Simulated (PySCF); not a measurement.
**Changing the system itself: H3O3Ti**

One physical setting of the base script is moved in each run, with the edits that it forces.

Computed with PySCF 2.14.0. Level: each script names its method and basis.

4 further runs of the same task are left out: 4 that didn't finish.

### 1 Where the work starts

H3O3Ti: 7 atoms, charge 0, spin multiplicity 2.

Bond lengths: Ti1–O2 1.788 Å, Ti1–O3 1.788 Å, Ti1–O4 1.788 Å, O2–H5 0.958 Å, O3–H6 0.958 Å, O4–H7 0.958 Å. Angles: O2–Ti1–O3 120.0°, O2–Ti1–O4 120.0°, O3–Ti1–O4 120.0°, Ti1–O2–H5 152.0°, Ti1–O3–H6 152.0°, Ti1–O4–H7 152.0°.

### 2 The base run

input.py

```python
from pyscf import gto, scf, mp

mol = gto.M(
    atom='Ti 0 0 0; O 1.7834 -0.1288 0; O -0.7802 1.6088 0; O -1.0032 -1.4801 0; H 2.5942 -0.6382 0; H -0.7444 2.5658 0; H -1.8498 -1.9276 0',
    basis='x2c-svpall',
    charge=0,
    spin=1,
    verbose=3,
)
mf = scf.UHF(mol)
mf = mf.sfx2c1e()
mf.kernel()
mp.MP2(mf, frozen=8).kernel()
mf.dip_moment()
print('orbital energies (hartree):', [e[max(0, n-3):n+3].round(4) for e, n in zip(mf.mo_energy, mol.nelec)])
```

Command:

```
> OMP_NUM_THREADS=1 python input.py
```

The log of this run is left out.

Base result: E(SCF) = -1079.116115 Eh, E(MP2) − E(SCF) = -0.82111 Eh, ⟨S²⟩ = 0.755, μ = 0.00 D (of the SCF density).

No search for the lowest state was made; open d or f shells can end in a higher solution.

### 3 PCM, ε = 2.27

Edit 1 changes solvent: none (gas phase) → PCM, ε = 2.27; step after the SCF: mp2 → analyze.

input.py: that of step 2 with these lines changed.

```diff
@@ -1,2 +1,2 @@
-from pyscf import gto, scf, mp
+from pyscf import gto, scf, solvent
 
@@ -11,5 +11,6 @@
 mf = mf.sfx2c1e()
+mf = solvent.PCM(mf)
+mf.with_solvent.eps = 2.27
 mf.kernel()
-mp.MP2(mf, frozen=8).kernel()
-mf.dip_moment()
+mf.analyze()
 print('orbital energies (hartree):', [e[max(0, n-3):n+3].round(4) for e, n in zip(mf.mo_energy, mol.nelec)])
```

Command:

```
> OMP_NUM_THREADS=1 python input.py
```

Standard output:

```text
WARN: PCM is an experimental feature. It is still in testing.
Features and APIs may be changed in the future.

converged SCF energy = -1079.12385702323  <S^2> = 0.75467706  2S+1 = 2.0046716
**** MO energy ****
                             alpha | beta                alpha | beta
MO #1   energy= -184.487307946512  | -184.48657321052   occ= 1 | 1
MO #2   energy= -21.7728220132941  | -21.7561857087007  occ= 1 | 1
MO #3   energy= -20.5396604245607  | -20.5416835075828  occ= 1 | 1
MO #4   energy= -20.5396502649132  | -20.5416729584593  occ= 1 | 1
MO #5   energy= -20.5396335986739  | -20.5416562510064  occ= 1 | 1
MO #6   energy= -17.9470985101308  | -17.9339389289328  occ= 1 | 1
MO #7   energy= -17.9437566186817  | -17.9339378211139  occ= 1 | 1
MO #8   energy= -17.9437563699464  | -17.9172569515857  occ= 1 | 1
MO #9   energy= -3.00722901464209  | -2.94518745804949  occ= 1 | 1
MO #10  energy= -1.92133492283491  | -1.85809234081117  occ= 1 | 1
MO #11  energy= -1.90491021046204  | -1.85808523306507  occ= 1 | 1
MO #12  energy= -1.90490777222141  | -1.79200308008232  occ= 1 | 1
MO #13  energy= -1.26703525631824  | -1.27059488255598  occ= 1 | 1
MO #14  energy= -1.24955239228262  | -1.25292296841494  occ= 1 | 1
MO #15  energy= -1.24953834183493  | -1.25290935557672  occ= 1 | 1
MO #16  energy= -0.689572898347017 | -0.678675520187106 occ= 1 | 1
MO #17  energy= -0.65885198846538  | -0.659722125249425 occ= 1 | 1
MO #18  energy= -0.658837338221789 | -0.659707546743416 occ= 1 | 1
MO #19  energy= -0.503866869184114 | -0.506700068742597 occ= 1 | 1
MO #20  energy= -0.503856635227902 | -0.506689855792495 occ= 1 | 1
MO #21  energy= -0.492643509540315 | -0.497996339576592 occ= 1 | 1
MO #22  energy= -0.492634148057319 | -0.497986639919618 occ= 1 | 1
MO #23  energy= -0.48255198297224  | -0.487612796555411 occ= 1 | 1
MO #24  energy= -0.480504450779267 | -0.478819148263367 occ= 1 | 1
MO #25  energy= -0.406581268948944 | 0.0493525633643417 occ= 1 | 0
MO #26  energy= 0.0585853719514029 | 0.150591110651219  occ= 0 | 0
MO #27  energy= 0.181453121427292  | 0.198153304367981  occ= 0 | 0
MO #28  energy= 0.181459649537774  | 0.198160892539842  occ= 0 | 0
MO #29  energy= 0.191997510474337  | 0.20584633876768   occ= 0 | 0
MO #30  energy= 0.192010079230323  | 0.205862948999629  occ= 0 | 0
MO #31  energy= 0.213782662736687  | 0.23123683959801   occ= 0 | 0
MO #32  energy= 0.224527818905837  | 0.231244033344595  occ= 0 | 0
MO #33  energy= 0.224537902793197  | 0.248154144646812  occ= 0 | 0
MO #34  energy= 0.234541607040518  | 0.259314167378928  occ= 0 | 0
MO #35  energy= 0.261736733049704  | 0.270229136903884  occ= 0 | 0
MO #36  energy= 0.266364158880348  | 0.270231790942913  occ= 0 | 0
MO #37  energy= 0.266367162245709  | 0.299710361932107  occ= 0 | 0
MO #38  energy= 0.296298513836086  | 0.299722636310174  occ= 0 | 0
MO #39  energy= 0.296311945794917  | 0.302050060798241  occ= 0 | 0
MO #40  energy= 0.341804028248196  | 0.378978379824923  occ= 0 | 0
MO #41  energy= 0.440740810660725  | 0.451508948083034  occ= 0 | 0
MO #42  energy= 0.440756185640794  | 0.451523760514946  occ= 0 | 0
MO #43  energy= 0.836180758550326  | 0.841288759177323  occ= 0 | 0
MO #44  energy= 0.836232129036511  | 0.841342530381265  occ= 0 | 0
MO #45  energy= 0.880806508493353  | 0.909827342318113  occ= 0 | 0
MO #46  energy= 0.910081651075054  | 0.966725362889034  occ= 0 | 0
MO #47  energy= 0.960831290700181  | 0.972597730674399  occ= 0 | 0
MO #48  energy= 0.960836497115889  | 0.972603101308756  occ= 0 | 0
MO #49  energy= 1.02159545742928   | 1.02795212359166   occ= 0 | 0
MO #50  energy= 1.02161400964313   | 1.02796874616112   occ= 0 | 0
MO #51  energy= 1.23704519395752   | 1.23943412671802   occ= 0 | 0
MO #52  energy= 1.30652131905555   | 1.30975481654614   occ= 0 | 0
MO #53  energy= 1.34113032716394   | 1.33932390739141   occ= 0 | 0
MO #54  energy= 1.35675409616133   | 1.35352875666556   occ= 0 | 0
MO #55  energy= 1.35676594805211   | 1.3535407168904    occ= 0 | 0
MO #56  energy= 1.4073389936367    | 1.41030577585568   occ= 0 | 0
MO #57  energy= 1.40736049231505   | 1.41032774945634   occ= 0 | 0
MO #58  energy= 1.53538809013417   | 1.53683510036152   occ= 0 | 0
MO #59  energy= 1.53541653393557   | 1.53686438583171   occ= 0 | 0
MO #60  energy= 1.5719117035469    | 1.57194906286754   occ= 0 | 0
MO #61  energy= 1.58582708751533   | 1.62058000536413   occ= 0 | 0
MO #62  energy= 1.63075482634436   | 1.63422833206117   occ= 0 | 0
MO #63  energy= 1.63076192287502   | 1.6342355303513    occ= 0 | 0
MO #64  energy= 1.6368819081572    | 1.64158119126127   occ= 0 | 0
MO #65  energy= 1.63688967100885   | 1.64158689467419   occ= 0 | 0
MO #66  energy= 1.64587890769708   | 1.65134383276446   occ= 0 | 0
MO #67  energy= 1.88888620858973   | 1.89989826726587   occ= 0 | 0
MO #68  energy= 1.88890286773853   | 1.89991858660518   occ= 0 | 0
MO #69  energy= 1.93991279216668   | 1.96924260081565   occ= 0 | 0
MO #70  energy= 1.93994287626737   | 1.96926376483658   occ= 0 | 0
MO #71  energy= 1.95579198152037   | 1.98706803864      occ= 0 | 0
MO #72  energy= 1.98745801827384   | 1.99027642365426   occ= 0 | 0
MO #73  energy= 1.9874804069725    | 1.99029875072615   occ= 0 | 0
MO #74  energy= 1.99487557873839   | 1.99988530120416   occ= 0 | 0
MO #75  energy= 2.16002418714872   | 2.16795854221918   occ= 0 | 0
MO #76  energy= 2.61799137538748   | 2.61783635336465   occ= 0 | 0
MO #77  energy= 2.6181770731729    | 2.61802178621325   occ= 0 | 0
MO #78  energy= 2.6736703715768    | 2.67356855555921   occ= 0 | 0
MO #79  energy= 3.03799270796981   | 3.03628328450587   occ= 0 | 0
MO #80  energy= 3.07018457432102   | 3.0676789009064    occ= 0 | 0
MO #81  energy= 3.07018742279467   | 3.06768154877267   occ= 0 | 0
MO #82  energy= 3.08061464700123   | 3.07787174258355   occ= 0 | 0
MO #83  energy= 3.08062462813116   | 3.07788154322646   occ= 0 | 0
MO #84  energy= 3.10692606650627   | 3.10466857427157   occ= 0 | 0
MO #85  energy= 3.38156043633762   | 3.38024818565276   occ= 0 | 0
MO #86  energy= 3.38164669079057   | 3.38033454197234   occ= 0 | 0
MO #87  energy= 3.41201619716859   | 3.4125046661683    occ= 0 | 0
MO #88  energy= 3.45022027646247   | 3.44817728636009   occ= 0 | 0
MO #89  energy= 3.45028531366171   | 3.44824249884061   occ= 0 | 0
MO #90  energy= 3.55404197565528   | 3.55361653177793   occ= 0 | 0
MO #91  energy= 4.18803582358665   | 4.18725655798879   occ= 0 | 0
MO #92  energy= 4.18816718470682   | 4.18738820667004   occ= 0 | 0
MO #93  energy= 4.30687822482307   | 4.30603094903682   occ= 0 | 0

To work with the spin densities directly, `use mulliken_meta_spin()` only printing them here.

 ** Mulliken spin pop alpha/beta on meta-lowdin orthogonal AOs **
 ** Mulliken Spin Density (per atom)  **
spin density of  0 Ti =      1.05774
spin density of  1 O =     -0.02163
spin density of  2 O =     -0.02163
spin density of  3 O =     -0.02163
spin density of  4 H =      0.00238
spin density of  5 H =      0.00238
spin density of  6 H =      0.00238
 ** Mulliken pop alpha/beta on meta-lowdin orthogonal AOs **
 ** Mulliken atomic charges   ( Nelec_alpha | Nelec_beta ) **
charge of  0Ti =      1.59646  (    10.73064      9.67290 )
charge of  1O =     -0.87456  (     4.42647      4.44809 )
charge of  2O =     -0.87452  (     4.42644      4.44807 )
charge of  3O =     -0.87457  (     4.42647      4.44810 )
charge of  4H =      0.34240  (     0.32999      0.32761 )
charge of  5H =      0.34239  (     0.32999      0.32761 )
charge of  6H =      0.34240  (     0.32999      0.32761 )
Dipole moment(X, Y, Z, Debye): -0.00010,  0.00070,  0.00000
orbital energies (hartree): [array([-0.4826, -0.4805, -0.4066,  0.0586,  0.1815,  0.1815]), array([-0.498 , -0.4876, -0.4788,  0.0494,  0.1506,  0.1982])]
```

Wall time 30 s (1 thread of Arm Neoverse N1, shared host); peak memory 0.37 GiB.

This run: E(SCF) = -1079.123857 Eh (-0.2107 eV from the base), ⟨S²⟩ = 0.755, μ = 0.00 D.

### 4 Charge +1 (triplet)

Edit 2 changes charge: 0 → 1; spin (2S): 1 → 2.

input.py: that of step 2 with these lines changed.

```diff
@@ -5,4 +5,4 @@
     basis='x2c-svpall',
-    charge=0,
-    spin=1,
+    charge=1,
+    spin=2,
     verbose=3,
```

Command:

```
> OMP_NUM_THREADS=1 python input.py
```

Standard output:

```text
WARN: HOMO -0.104140273413693 >= LUMO -0.519495831912153

converged SCF energy = -1078.7039636627  <S^2> = 2.1632254  2S+1 = 3.1069119
E(UMP2) = -1079.52124313362  E_corr = -0.817279470913853
E(SCS-UMP2) = -1079.48013731452  E_corr = -0.776173651815129
Dipole moment(X, Y, Z, Debye): -0.00047,  0.00186,  0.00000
orbital energies (hartree): [array([-0.7824, -0.7734, -0.6452, -0.0979, -0.0461, -0.0461]), array([-0.7452, -0.5894, -0.5894, -0.3467, -0.1231, -0.0426])]
```

Run time: 7.2 s. Hardware: 1 thread of Arm Neoverse N1, shared host.

Outcome: E(SCF) = -1078.703964 Eh (+11.2152 eV from the base), E(MP2) − E(SCF) = -0.81728 Eh, ⟨S²⟩ = 2.163.

The dipole of an ion depends on the origin.

### 5 Side by side

| run | E(SCF) (hartree) | from base (eV) | gap, α spin (eV) | SCF dipole (D) | after the SCF |
| --- | --- | --- | --- | --- | --- |
| base | -1079.116115 | 0 | 12.65 | 0.00 | MP2 correlation -22.344 eV, core frozen |
| PCM, ε = 2.27 | -1079.123857 | -0.2107 | 12.66 | 0.00 | n/a |
| charge +1 (triplet) | -1078.703964 | +11.2152 | 14.89 | n/a | MP2 correlation -22.239 eV, core frozen |

In words: A continuum solvent with ε = 2.27 lowers the energy by 0.211 eV. At the SCF level, going to the triplet with one electron fewer costs 11.22 eV at fixed geometry, which need not be the lowest ionisation. The dearest run is “PCM, ε = 2.27”, at 30 s against 6.9 s.
